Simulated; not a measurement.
## CAlFO₂, SMILES O=[C]1[O][Al]1[F]: a geometry optimisation, step by step

Computed with the program's Python interface.

`calfo2.xyz`
```text
5

O     1.41650   -0.73500    1.47020
C     0.49810   -0.60030    0.55010
O    -0.46370   -1.27770   -0.40990
Al   -0.38110    0.48860   -0.49270
F    -1.01990    2.05080   -1.15910
```

Run as a notebook:

In [1]:
```python
import itertools
import warnings

import dft as az
from ase.data import atomic_numbers, covalent_radii
import numpy as np
```

In [2]:
```python
warnings.simplefilter("ignore", az.DeckWarning)

calfo2 = az.Crystal.molecule_from_extxyz("calfo2.xyz")
```

In [3]:
```python
calc = calfo2.calculation()
calc = calc.basis(gaussian="6-31G*")
calc = calc.functional("PBE0", dispersion="d3bj")
symbols = [site.symbol for site in calfo2.cartesian_sites]
start = np.array([site.position_ang for site in calfo2.cartesian_sites], dtype=float)
def progress(event):
    if event["event"] == "relax_step":
        row = event["data"]
        print(f"step {row['step']:3d}  E = {row['lagrangian_ev']:.6f} eV  largest force component {row['allowed_force_max_ev_ang']:.4f} eV/A")
```

In [4]:
```python
data = calc.relax(force_tolerance=0.005).session().plan().execute(on_event=progress).report
end = np.array(data["positions_ang"])

print(f"E = {data['free_energy_ev']:.6f} eV = {data['free_energy_ev'] / 27.211386246:.7f} Ha")
print("converged:", data["converged"], " doubts:", data["published_state_doubts"] or "none")
```
```text
step   1  E = -14432.625724 eV  largest force component 6.2262 eV/A
step   2  E = -14434.094650 eV  largest force component 2.8730 eV/A
step   3  E = -14434.580752 eV  largest force component 1.3326 eV/A
step   4  E = -14434.645344 eV  largest force component 0.6846 eV/A
step   5  E = -14434.671014 eV  largest force component 0.3282 eV/A
step   6  E = -14434.691537 eV  largest force component 0.2616 eV/A
step   7  E = -14434.702966 eV  largest force component 0.2496 eV/A
step   8  E = -14434.706380 eV  largest force component 0.1178 eV/A
step   9  E = -14434.709887 eV  largest force component 0.1131 eV/A
step  10  E = -14434.710813 eV  largest force component 0.0913 eV/A
step  11  E = -14434.710975 eV  largest force component 0.0809 eV/A
step  12  E = -14434.711001 eV  largest force component 0.0281 eV/A
step  13  E = -14434.711094 eV  largest force component 0.0055 eV/A
step  14  E = -14434.711096 eV  largest force component 0.0030 eV/A
E = -14434.711125 eV = -530.4658497 Ha
converged: True  doubts: none
```

In [5]:
```python
# pairs closer than 1.2 times the sum of covalent radii, before or after
radius = [covalent_radii[atomic_numbers[s]] for s in symbols]
span = lambda where, i, j: np.linalg.norm(where[i] - where[j])
bonded = [(i, j) for i, j in itertools.combinations(range(len(symbols)), 2) if min(span(start, i, j), span(end, i, j)) < 1.2 * (radius[i] + radius[j])]
print("pair        before    after (A)")
for i, j in bonded:
    print(f"{symbols[i]}{i}-{symbols[j]}{j}".ljust(10), f"{span(start, i, j):8.4f} {span(end, i, j):8.4f}")
for first, second in list(itertools.combinations(bonded, 2)):
    shared = set(first) & set(second)
    if shared and symbols[(j := shared.pop())] != "H":
        i, k = sorted((set(first) | set(second)) - {j})
        u, v = end[i] - end[j], end[k] - end[j]
        angle = np.degrees(np.arccos(np.clip(u @ v / np.linalg.norm(u) / np.linalg.norm(v), -1, 1)))
        print(f"final angle {symbols[i]}{i}-{symbols[j]}{j}-{symbols[k]}{k}: {angle:.2f} deg")
with open("calfo2_opt.xyz", "w") as handle:
    handle.write(f"{len(symbols)}\nrelaxed CAlFO2\n")
    handle.writelines(f"{s:2s} {x:11.6f} {y:11.6f} {z:11.6f}\n" for s, (x, y, z) in zip(symbols, end))
```
```text
pair        before    after (A)
O0-C1        1.3070   1.1809
C1-O2        1.5184   1.3506
C1-Al3       1.7453   1.9357
O2-Al3       1.7702   1.7856
Al3-F4       1.8146   1.6389
final angle O0-C1-O2: 132.74 deg
final angle O0-C1-Al3: 164.37 deg
final angle O2-C1-Al3: 62.89 deg
final angle C1-O2-Al3: 74.79 deg
final angle C1-Al3-O2: 42.32 deg
final angle C1-Al3-F4: 172.25 deg
final angle O2-Al3-F4: 129.93 deg
```

File `calfo2_opt.xyz` afterwards:
```text
5
relaxed CAlFO2
O     1.303874   -1.127059    1.379013
C     0.597886   -0.555404    0.624420
O    -0.315934   -0.978469   -0.275557
Al   -0.324140    0.802620   -0.401494
F    -1.211787    1.784711   -1.367782
```

Total energies depend on the basis set; only differences at equal settings carry meaning. The end point is the stationary point reached from this start; no frequency run checks that it is a minimum, and the basis set is modest. The whole script took 43 s on 1 thread of Arm Neoverse V1, with other jobs on the host, peak memory 0.22 GiB.
